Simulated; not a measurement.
Task: a comparison of dispersion corrections of CH6Cl2Si2, SMILES Cl[SiH2]C[SiH2]Cl, with the program, Python API. Give the script and its output. Use (for the species named): revPBE, def2-SVP basis, multiplicity 1, D3BJ dispersion.

```xyz
11

Cl   -2.9209   -1.3823    0.3621
Si   -1.2671   -0.6167   -0.5259
C    -0.1625   -0.0093    0.7768
Si    1.4198    0.6159   -0.1201
Cl    2.7106    1.3084    1.2216
H    -1.6840    0.4908   -1.4435
H    -0.6470   -1.7322   -1.2959
H    -0.5558    0.8032    1.3731
H     0.1417   -0.7984    1.5251
H     1.0165    1.7370   -0.9963
H     2.0142   -0.4734   -0.8563
```

Script `disp_ch6cl2si2.py`:
```python
"""Size of D3 and D4 in CH6Cl2Si2."""

import dft as az

SETTINGS = {
    "basis": "def2-SVP",
}

system = (
    az.Crystal.molecule()
    .atom("Cl", (-2.9209, -1.3823, 0.3621))
    .atom("Si", (-1.2671, -0.6167, -0.5259))
    .atom("C", (-0.1625, -0.0093, 0.7768))
    .atom("Si", (1.4198, 0.6159, -0.1201))
    .atom("Cl", (2.7106, 1.3084, 1.2216))
    .atom("H", (-1.684, 0.4908, -1.4435))
    .atom("H", (-0.647, -1.7322, -1.2959))
    .atom("H", (-0.5558, 0.8032, 1.3731))
    .atom("H", (0.1417, -0.7984, 1.5251))
    .atom("H", (1.0165, 1.737, -0.9963))
    .atom("H", (2.0142, -0.4734, -0.8563))
)

setup = system.calculation().basis(gaussian=SETTINGS["basis"])
for name in ["revpbe", "blyp"]:
    for correction in ("d3bj", "d4"):
        r = setup.functional(name, dispersion=correction).run(threads=1).report
        print(f"{name:8s} {correction:5s} total {r['free_energy_ev']:.5f} eV, of which dispersion {1000 * r['dispersion']['energy']['ev']:.2f} meV")
```

Output of `python disp_ch6cl2si2.py`:
```text
revpbe   d3bj  total -41916.68174 eV, of which dispersion -777.96 meV
revpbe   d4    total -41916.76420 eV, of which dispersion -860.42 meV
blyp     d3bj  total -41923.31682 eV, of which dispersion -731.30 meV
blyp     d4    total -41923.27133 eV, of which dispersion -685.81 meV
```

Caveats:
- Total energies depend on the basis set; only differences at equal settings carry meaning.
- The geometry is a force-field or estimated start, not a minimum of this method, and the basis set is short of its limit. D4 holds the three-body term, and d3bj doesn't.
- The whole script took 16 s on 1 thread of Arm Neoverse V2 (shared host), peak memory 0.21 GiB.
